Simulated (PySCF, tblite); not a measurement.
# C15H16BF4I: electronic excitations, NMR shifts

Aim: compute the electronic excitations, NMR shifts of C15H16BF4I (`CC(C)c1ccc([I+]c2ccccc2)cc1.F[B-](F)(F)F`).

Programs: tblite 0.8.0 and PySCF 2.14.0, with routines of our own; each step states its level. All values are computed. Atoms count from 0.

## 1. The system as given

37 atoms, charge 0, multiplicity 1; geometry from: force field, distance geometry or constructed start.

## 2. Optimising the geometry with GFN2-xTB

Job settings and geometry (Å):

```
{"job": {"kind": "relax", "xc": "GFN2-xTB", "basis": "xTB"}, "charge": 0, "multiplicity": 1}
C     -5.115100     0.002300    -0.848700
C     -4.071400     0.875300    -1.554200
C     -4.094000     0.658400    -3.064500
C     -2.683200     0.616100    -0.993500
C     -1.970500     1.649100    -0.357600
C     -0.695000     1.419900     0.154900
C     -0.114400     0.153000     0.061700
I      1.832400    -0.177700     0.811900
C      3.775300    -0.514000     1.555200
C      4.366700    -1.771500     1.420700
C      5.668000    -1.984100     1.886600
C      6.375300    -0.937200     2.486800
C      5.782900     0.326800     2.617900
C      4.488000     0.538600     2.141000
C     -0.809800    -0.880200    -0.565600
C     -2.087500    -0.660000    -1.079500
F      3.634800    -0.822500    -1.428100
B      2.564500     0.157400    -1.449200
F      1.282400    -0.511300    -1.324500
F      2.611700     0.899500    -2.697500
F      2.733400     1.086100    -0.335000
H     -6.137200     0.278900    -1.203100
H     -5.077300     0.174400     0.257400
H     -4.956500    -1.078400    -1.055700
H     -4.347700     1.936500    -1.360800
H     -3.911500    -0.402300    -3.323700
H     -3.330100     1.299300    -3.555000
H     -5.094700     0.947400    -3.467500
H     -2.399400     2.640500    -0.276700
H     -0.150300     2.229500     0.636000
H      3.830600    -2.581900     0.951000
H      6.127800    -2.956200     1.787100
H      7.383300    -1.099400     2.847300
H      6.337900     1.136600     3.075200
H      4.034600     1.519600     2.234900
H     -0.356900    -1.863500    -0.655000
H     -2.606600    -1.478700    -1.570500
```

Command:

```
OMP_NUM_THREADS=1 python large_run.py task.json out
```

This one command runs all jobs of the session in turn.

The program printed:

```text
step      E/eV     max force
  0   -1746.76718    8.021
  1   -1748.60635    5.770
  2   -1749.87708    3.065
  3   -1750.26691    1.712
  4   -1750.54154    0.766
  5   -1750.61196    0.685
  6   -1750.67855    0.626
  7   -1750.73382    0.570
  8   -1750.78225    0.393
  9   -1750.81650    0.337
 10   -1750.84294    0.383
 11   -1750.86583    0.395
 12   -1750.88235    0.309
 13   -1750.89775    0.273
 14   -1750.91552    0.335
 15   -1750.93420    0.388
 16   -1750.95183    0.330
 17   -1750.96697    0.247
 18   -1750.97970    0.223
 19   -1750.99051    0.244
 20   -1750.99803    0.246
 21   -1751.00394    0.201
 22   -1751.01150    0.270
 23   -1751.02099    0.296
 24   -1751.03132    0.292
 25   -1751.04024    0.187
 26   -1751.04694    0.204
 27   -1751.05308    0.260
 28   -1751.06005    0.259
 29   -1751.06741    0.230
 30   -1751.07428    0.170
 31   -1751.08008    0.142
 32   -1751.08590    0.182
 33   -1751.09339    0.216
 34   -1751.10228    0.249
 35   -1751.11182    0.312
 36   -1751.12223    0.305
 37   -1751.13460    0.401
 38   -1751.14906    0.351
 39   -1751.16440    0.200
 40   -1751.17875    0.276
 41   -1751.19369    0.457
 42   -1751.20945    0.497
 43   -1751.22823    0.298
 44   -1751.24851    0.280
 45   -1751.26459    0.429
 46   -1751.28091    0.480
 47   -1751.29791    0.447
 48   -1751.31051    0.200
 49   -1751.31880    0.231
 50   -1751.32487    0.216
 51   -1751.33306    0.196
 52   -1751.33952    0.182
 53   -1751.34569    0.184
 54   -1751.35114    0.248
 55   -1751.35749    0.226
 56   -1751.36399    0.190
 57   -1751.36927    0.179
 58   -1751.37312    0.139
 59   -1751.37620    0.134
 60   -1751.37891    0.148
 61   -1751.38100    0.103
 62   -1751.38226    0.115
 63   -1751.38332    0.082
 64   -1751.38386    0.074
 65   -1751.38559    0.106
 66   -1751.38621    0.111
 67   -1751.38799    0.085
 68   -1751.38924    0.074
 69   -1751.39061    0.112
 70   -1751.39205    0.121
 71   -1751.39365    0.088
 72   -1751.39502    0.063
 73   -1751.39626    0.086
 74   -1751.39747    0.106
 75   -1751.39866    0.091
 76   -1751.39978    0.068
 77   -1751.40087    0.077
 78   -1751.40224    0.126
 79   -1751.40417    0.156
 80   -1751.40644    0.137
 81   -1751.40858    0.097
 82   -1751.41050    0.094
 83   -1751.41234    0.113
 84   -1751.41419    0.122
 85   -1751.41603    0.090
 86   -1751.41784    0.102
 87   -1751.41995    0.152
 88   -1751.42276    0.154
 89   -1751.42620    0.203
 90   -1751.42999    0.201
 91   -1751.43377    0.131
 92   -1751.43725    0.165
 93   -1751.44018    0.123
 94   -1751.44255    0.131
 95   -1751.44449    0.117
 96   -1751.44650    0.111
 97   -1751.44897    0.126
 98   -1751.45187    0.148
 99   -1751.45514    0.127
100   -1751.45868    0.146
101   -1751.46229    0.137
102   -1751.46535    0.130
103   -1751.46774    0.144
104   -1751.47029    0.119
105   -1751.47368    0.109
106   -1751.47638    0.116
107   -1751.48104    0.152
108   -1751.48502    0.127
109   -1751.48828    0.117
110   -1751.49060    0.071
111   -1751.49265    0.101
112   -1751.49428    0.127
113   -1751.49629    0.137
114   -1751.49839    0.084
115   -1751.50025    0.076
116   -1751.50145    0.080
117   -1751.50269    0.067
118   -1751.50358    0.059
119   -1751.50467    0.062
120   -1751.50594    0.095
121   -1751.50741    0.110
122   -1751.50893    0.094
123   -1751.51037    0.081
124   -1751.51147    0.077
125   -1751.51268    0.089
126   -1751.51390    0.084
127   -1751.51520    0.054
128   -1751.51612    0.059
129   -1751.51707    0.059
130   -1751.51787    0.058
131   -1751.51865    0.043
132   -1751.51937    0.036
133   -1751.51997    0.041
134   -1751.52049    0.061
135   -1751.52105    0.046
136   -1751.52179    0.045
137   -1751.52283    0.051
138   -1751.52384    0.059
139   -1751.52482    0.051
140   -1751.52566    0.055
141   -1751.52644    0.047
142   -1751.52708    0.040
143   -1751.52758    0.035
144   -1751.52801    0.036
145   -1751.52840    0.037
146   -1751.52875    0.032
147   -1751.52904    0.028
148   -1751.52927    0.029
149   -1751.52946    0.021
150   -1751.52967    0.025
151   -1751.52987    0.026
152   -1751.53008    0.033
153   -1751.53034    0.032
154   -1751.53061    0.037
155   -1751.53086    0.039
156   -1751.53108    0.032
157   -1751.53129    0.028
158   -1751.53153    0.031
159   -1751.53179    0.031
160   -1751.53204    0.033
161   -1751.53229    0.024
162   -1751.53254    0.027
163   -1751.53278    0.029
164   -1751.53299    0.031
165   -1751.53319    0.033
166   -1751.53342    0.032
167   -1751.53372    0.032
168   -1751.53404    0.040
169   -1751.53434    0.037
170   -1751.53460    0.027
171   -1751.53485    0.035
172   -1751.53511    0.034
173   -1751.53540    0.042
174   -1751.53570    0.033
175   -1751.53597    0.026
176   -1751.53620    0.027
177   -1751.53642    0.040
178   -1751.53670    0.044
179   -1751.53707    0.035
180   -1751.53751    0.043
181   -1751.53799    0.044
182   -1751.53847    0.044
183   -1751.53894    0.040
184   -1751.53934    0.035
185   -1751.53964    0.027
186   -1751.53982    0.028
187   -1751.53996    0.023
188   -1751.54008    0.026
189   -1751.54020    0.027
190   -1751.54028    0.020
```

The steps of the relaxation:

```csv
step,energy from step 0 (eV),largest force (eV/Å)
0,0.0000,8.0214
1,-1.8392,5.7698
2,-3.1099,3.0645
3,-3.4997,1.7124
4,-3.7744,0.7660
5,-3.8448,0.6845
6,-3.9114,0.6257
7,-3.9666,0.5702
8,-4.0151,0.3930
24,-4.2641,0.2920
40,-4.4116,0.2761
56,-4.5968,0.1899
72,-4.6278,0.0636
88,-4.6556,0.1535
105,-4.7065,0.1085
121,-4.7402,0.1099
137,-4.7557,0.0514
153,-4.7632,0.0319
169,-4.7672,0.0373
186,-4.7726,0.0279
187,-4.7728,0.0229
188,-4.7729,0.0263
189,-4.7730,0.0270
190,-4.7731,0.0195
```

Distances of close pairs at the start and the end, largest changes first:

```csv
bond,before (Å),after (Å),change (Å)
I7–B17,2.400,3.611,+1.211
I7–F20,1.930,3.024,+1.094
F16–B17,1.451,1.366,-0.085
B17–F19,1.453,1.369,-0.084
B17–F20,1.460,1.409,-0.051
I7–C8,2.107,2.157,+0.050
C6–I7,2.112,2.154,+0.041
B17–F18,1.451,1.414,-0.037
```

The final coordinates are the input of the step that follows.

## 3. Vibrational analysis with GFN2-xTB

Job settings and geometry (Å):

```
{"job": {"kind": "ir", "xc": "GFN2-xTB", "basis": "xTB"}, "charge": 0, "multiplicity": 1}
C     -4.694383     0.466482    -1.352613
C     -3.299543     0.955979    -1.754506
C     -2.918060     0.462726    -3.151242
C     -2.281482     0.514928    -0.735176
C     -1.689476     1.442693     0.113515
C     -0.724890     1.066208     1.030641
C     -0.366580    -0.263534     1.079988
I      1.204860    -0.867135     2.423479
C      3.276184    -0.705394     1.841960
C      3.883777    -1.803171     1.271602
C      5.206894    -1.681759     0.880145
C      5.883116    -0.487759     1.062996
C      5.245409     0.593081     1.648094
C      3.924299     0.493043     2.051082
C     -0.947088    -1.225310     0.279739
C     -1.910426    -0.821064    -0.624659
F      3.263722     0.250153    -1.467243
B      2.006630     0.182679    -0.937375
F      1.773298    -1.127333    -0.458598
F      1.020838     0.516402    -1.826295
F      1.925784     1.032337     0.183824
H     -5.432284     0.808579    -2.074443
H     -4.965236     0.851632    -0.371509
H     -4.725882    -0.619859    -1.315138
H     -3.312755     2.050613    -1.769416
H     -3.047393    -0.613099    -3.234191
H     -1.877437     0.700915    -3.356639
H     -3.544619     0.939337    -3.901604
H     -1.957007     2.486485     0.039953
H     -0.237635     1.801580     1.649869
H      3.336699    -2.714267     1.093985
H      5.697085    -2.520704     0.410704
H      6.906717    -0.394349     0.734037
H      5.765349     1.529596     1.777137
H      3.408947     1.340423     2.472824
H     -0.629558    -2.254677     0.322103
H     -2.347419    -1.560243    -1.277347
```

The program printed:

```text
mode    cm-1     km/mol
  1     -12.7      3.54
  2      17.6      0.69
  3      28.7      0.49
  4      31.2      0.53
  5      33.4      0.29
  6      59.5      0.04
  7      63.0      4.23
  8      88.1     13.85
  9     108.3      0.51
 10     115.7      2.63
 11     115.8      2.13
 12     137.3      0.62
 13     183.1      3.32
 14     193.4      2.29
 15     199.0      0.91
 16     204.9      0.54
 17     217.0      0.45
 18     227.3      0.39
 19     243.8      0.77
 20     272.2      0.51
 21     320.2      0.81
 22     323.1      0.44
 23     328.4      0.01
 24     362.7      3.39
 25     372.8      0.07
 26     376.1      0.21
 27     432.4     15.58
 28     451.3     15.58
 29     455.1     22.42
 30     460.4     21.38
 31     481.2      1.39
 32     508.4      7.53
 33     572.4      4.34
 34     574.7      0.04
 35     593.5      0.78
 36     623.1     12.17
 37     636.4      2.53
 38     671.1      3.45
 39     708.1     14.31
 40     739.6     30.71
 41     764.0      9.89
 42     802.3     24.20
 43     843.6      7.75
 44     848.4     11.58
 45     870.0    229.10
 46     893.1      0.92
 47     901.6      0.89
 48     915.3      0.37
 49     917.9      0.33
 50     927.4      5.97
 51     931.8     38.58
 52     933.8      8.24
 53     949.9      2.58
 54     969.4     33.52
 55     980.0    389.62
 56     988.6      1.03
 57    1069.6     66.21
 58    1075.2     28.20
 59    1078.1     29.02
 60    1080.4    209.96
 61    1083.4     16.46
 62    1112.5      3.98
 63    1132.7      6.11
 64    1136.5      4.60
 65    1167.6      1.61
 66    1175.3      0.42
 67    1186.1     16.66
 68    1191.9      9.66
 69    1225.6      1.66
 70    1259.8      0.87
 71    1262.0      2.60
 72    1304.6      1.22
 73    1318.2      2.34
 74    1321.3      7.31
 75    1339.0      3.37
 76    1403.3      3.86
 77    1408.6      0.67
 78    1420.3      2.87
 79    1425.4     26.71
 80    1428.8      0.56
 81    1444.3     31.50
 82    1490.9      1.95
 83    1493.8      2.49
 84    1502.0      4.68
 85    1503.8      6.97
 86    1559.8     17.96
 87    1568.2      3.53
 88    1584.8      3.91
 89    1594.2      4.17
 90    2942.3     27.72
 91    3029.7     30.84
 92    3034.9      3.56
 93    3038.3     81.16
 94    3041.3     15.05
 95    3046.9     46.00
 96    3052.1     11.09
 97    3084.9     12.97
 98    3091.8      0.29
 99    3097.1      8.12
100    3098.4      5.05
101    3104.7     22.24
102    3108.3      4.64
103    3108.4      3.84
104    3111.7      3.80
105    3114.4      1.09
```

Which atoms move in the most intense modes:

```csv
cm⁻¹,km/mol,atoms
870,229.1,B17 71 %
932,38.6,C8 11 %
969,33.5,"C4 22 %, C15 22 %, C6 13 %"
980,389.6,B17 70 %
1070,66.2,"B17 18 %, C8 12 %, C9 11 %, C13 11 %"
1080,210.0,B17 53 %
3038,81.2,"H27 34 %, H23 31 %, H21 23 %"
3047,46.0,"H25 64 %, H27 11 %"
```

## 4. Electronic excitations: TDDFT PBE0/def2-SVP

The job, as its differences from that of step 3:

```diff
@@ -1,2 +1,2 @@
-{"job": {"kind": "ir", "xc": "GFN2-xTB", "basis": "xTB"}, "charge": 0, "multiplicity": 1}
+{"job": {"kind": "uv", "basis": "def2-SVP", "grid": 1, "kgrid": 0, "vcut": 1.5, "nstates": 8, "ntriplets": 3, "tda": false, "delta": ["ip_vertical"], "pop": true, "xc": "PBE0"}, "charge": 0, "multiplicity": 1}
 C     -4.694383     0.466482    -1.352613
```

Level: TDDFT PBE0/def2-SVP, vertical, gas phase, core orbitals frozen in the response, virtual orbitals cut by energy.

The program printed:

```text
start: PBE on a coarse grid of 137934 points
cycle   1  E = -1292.0475424182  dE = -1.963e+01  |g| = 5.093e+00  |ddm| = 1.400e+01
cycle   2  E = -736.4992551144  dE =  5.555e+02  |g| = 2.804e+01  |ddm| = 3.805e+02
cycle   3  E = -1259.5098092118  dE = -5.230e+02  |g| = 8.429e+00  |ddm| = 3.576e+02
cycle   4  E = -1294.0330114250  dE = -3.452e+01  |g| = 4.261e+00  |ddm| = 4.816e+01
cycle   5  E = -1299.6064790205  dE = -5.573e+00  |g| = 2.358e+00  |ddm| = 7.902e+00
cycle   6  E = -1296.3282632780  dE =  3.278e+00  |g| = 3.277e+00  |ddm| = 6.238e+00
cycle   7  E = -1301.1293057197  dE = -4.801e+00  |g| = 7.686e-01  |ddm| = 5.001e+00
cycle   8  E = -1301.2668192253  dE = -1.375e-01  |g| = 4.761e-01  |ddm| = 2.005e+00
cycle   9  E = -1301.3205053328  dE = -5.369e-02  |g| = 2.214e-01  |ddm| = 8.041e-01
cycle  10  E = -1301.3317150496  dE = -1.121e-02  |g| = 9.341e-02  |ddm| = 3.453e-01
cycle  11  E = -1301.3339874975  dE = -2.272e-03  |g| = 3.619e-02  |ddm| = 1.457e-01
cycle  12  E = -1301.3343049891  dE = -3.175e-04  |g| = 1.513e-02  |ddm| = 6.295e-02
cycle  13  E = -1301.3343605894  dE = -5.560e-05  |g| = 7.091e-03  |ddm| = 2.635e-02
final grid: 137934 points
cycle  14  E = -1301.4348418029  dE = -1.085e-02  |g| = 6.433e-02  |ddm| = 1.224e+00
cycle  15  E = -1301.4341006564  dE =  7.411e-04  |g| = 8.527e-02  |ddm| = 1.742e-01
cycle  16  E = -1301.4356896311  dE = -1.589e-03  |g| = 1.580e-02  |ddm| = 1.118e-01
cycle  17  E = -1301.4357523215  dE = -6.269e-05  |g| = 4.811e-03  |ddm| = 2.186e-02
cycle  18  E = -1301.4357590954  dE = -6.774e-06  |g| = 1.227e-03  |ddm| = 7.510e-03
cycle  19  E = -1301.4357607037  dE = -1.608e-06  |g| = 5.358e-04  |ddm| = 2.210e-03
cycle  20  E = -1301.4357589035  dE =  1.800e-06  |g| = 1.663e-04  |ddm| = 8.184e-04
cycle  21  E = -1301.4357605053  dE = -1.602e-06  |g| = 6.574e-05  |ddm| = 2.957e-04
converged SCF energy = -1301.4357605053

Static polarisability (au): isotropic 208.890, principal 146.626 170.815 309.230

Singlet excitations
state   eV       nm        f      main configurations
  1   3.5308    351.2   0.07942   H->L 0.95
  2   3.6526    339.4   0.00341   H-1->L 0.98
  3   3.7806    327.9   0.00465   H-2->L 0.97
  4   3.8368    323.1   0.02601   H-3->L 0.95
  5   4.3879    282.6   0.00164   H-6->L 0.69, H-5->L 0.28
  6   4.4826    276.6   0.00429   H-4->L 0.50, H-5->L 0.35, H-6->L 0.12
  7   4.4973    275.7   0.00635   H-4->L 0.46, H-5->L 0.35, H-6->L 0.16
  8   4.9858    248.7   0.15793   H->L+1 0.91

Triplet excitations (Tamm-Dancoff, eV): 3.0653 3.3416 3.4927
```

Run time: 5.8 min. Hardware: 1 thread of Arm Neoverse N1, shared host; peak memory 0.71 GiB.

Warnings kept with the result: ip_vertical: open-shell SCF did not converge.

The orbitals next to the gap, with their largest atomic shares:

```csv
orbital,eV,atoms
HOMO−4,-8.31,"F16 40 %, F19 36 %, F18 5 %"
HOMO−3,-7.83,"C8 24 %, C11 24 %, C12 12 %"
HOMO−2,-7.74,"C10 22 %, C13 21 %, C9 15 %"
HOMO−1,-7.62,"C4 22 %, C14 20 %, C5 16 %"
HOMO,-7.46,"C6 24 %, C3 22 %, C15 14 %"
LUMO,-2.88,"I7 36 %, C8 19 %, C6 19 %"
LUMO+1,-1.56,"I7 38 %, C8 15 %, C6 13 %"
LUMO+2,-0.54,"C10 21 %, C12 20 %, C13 20 %"
LUMO+3,-0.45,"C15 22 %, C5 22 %, C4 12 %"
```

With each of the 8 states as a Gaussian band of 0.4 eV half-width at 1/e, the curve within the window shown has maxima at 345 nm (ε 4,200), 250 nm (ε 6,500) L/(mol cm). Beyond the last state computed it falls off for lack of states. The curve at chosen wavelengths:

nm, ε (L/mol/cm) and a bar:
```
      235       3652 ################
      243       5835 ###########################
      250       6495 ##############################
      258       5564 #########################
      265       4043 ##################
      273       2472 ##########
      280       1596 ######
      288       1159 ####
      295       1167 ####
      303       1509 ######
      310       2012 ########
      318       2702 ###########
      325       3296 ##############
      333       3833 #################
      340       4101 ##################
      348       4135 ##################
      355       3938 #################
      363       3514 ###############
      370       3037 #############
      378       2451 ##########
      385       1958 ########
      393       1457 #####
      400       1093 ####
      408        763 ##
      415        544 #
      423        362
```

Leading natural transition orbitals of singlet state 8: the hole lies on C6 26 %; C3 19 %; C15 13 %; the particle on I7 39 %; C8 19 %; C6 12 %.

Leading natural transition orbitals of singlet state 1: the hole lies on C6 26 %; C3 19 %; C15 12 %; the particle on I7 32 %; C6 25 %; C8 17 %.

Ground-state properties from the same run:

```csv
property,computed
dipole moment (D),7.08
polarisability (Å³),30.95
HOMO–LUMO gap (eV),4.58
−ε(HOMO) (eV),7.46
```

The fields below are evaluated on a grid from the run's orbitals.

Frontier orbitals at PBE0/def2-SVP, with the share of their density that lies nearest to each atom:

```csv
orbital,energy (eV),lies on
HOMO,-7.46,"C3, C6 about 22 % each; C15 12 %; C4, C5 about 6 % each"
LUMO,-2.88,"I7 31 %; C6, C8 about 20 % each"
```

ELF in a plane through or near 10 of the atoms.

Ten even steps from '0' (0.00) to '9' (1.00):
```
0000000000000000000000000000
0000000000000000000000000000
0000000000000110000000000000
0000000031000880000000000000
0000000598001994011000000000
0000001799000995463000000000
0000135697000564543004200000
0000368113000267375016310000
0000366476011274585445686000
0001562166000130332683999000
0001574144022001685465999000
0000483751388102651011252000
0000165860578302540120000000
0000498430488200110691000000
0000899200033000000793000000
0000798000000000000361000000
0000021000000000000000000000
0000000000000000000000000000
0000000000000000000000000000
0000000000000000000000000000
```
The map spans 18.2 Å across and 10.4 Å up, centred on the molecule. Atoms in the plane (x, y in Å): C3 (2.7, 0.4), C4 (2.0, 1.5), C5 (0.7, 1.7), C10 (-5.1, -1.2), C13 (-4.0, 1.3), F18 (-1.4, -1.2), H21 (6.1, 0.2), H29 (0.1, 2.6), H31 (-5.5, -2.2), H34 (-3.6, 2.3).

log10 of the density (e/Å³) in the same plane.

Ten even steps from ' ' (-4.0) to '@' (1.0):
```
                                                        
                            ..                          
              ......    ..----::::....                  
            ..------....::==++==----::..                
        ..::--++++++--::==**##**++++==::......          
      ..--==++**##**==--==##%%####**++--------::        
      ::==++**##%%**======**%%%%%%%%**====++==--::      
      --++**##%%%%##++++++**##%%%%%%##********++--..    
    ..--++**##%%%%##++******######%%%%########**==::    
    ::==**##########++**++++**++##%%%%##%%%%%%##++::    
    ::==**####**##**++****++++++##%%############==::    
    ::==**%%%%####++**@@@@**++++**##********++++--..    
    ::==**##@@##**++##@@@@**==++****++++**++==--::      
    ..--++##%%**++==**####++--====++++****==--::        
      ::++####++==--==++++--::::----==++++==::          
      ..==++++--::....::::..    ..::::====--..          
        ::----::                    ..::::..            
        ......                                          
                                                        
                                                        
```
The map spans 18.2 Å across and 10.4 Å up, centred on the molecule. Atoms in the plane (x, y in Å): C3 (2.7, 0.4), C4 (2.0, 1.5), C5 (0.7, 1.7), C10 (-5.1, -1.2), C13 (-4.0, 1.3), F18 (-1.4, -1.2), H21 (6.1, 0.2), H29 (0.1, 2.6), H31 (-5.5, -2.2), H34 (-3.6, 2.3).

On the surface of density 0.002 e/bohr³ the electrostatic potential runs from -2.63 V near F16 to 1.59 V near I7.

(Continued in part 2 of 2.)
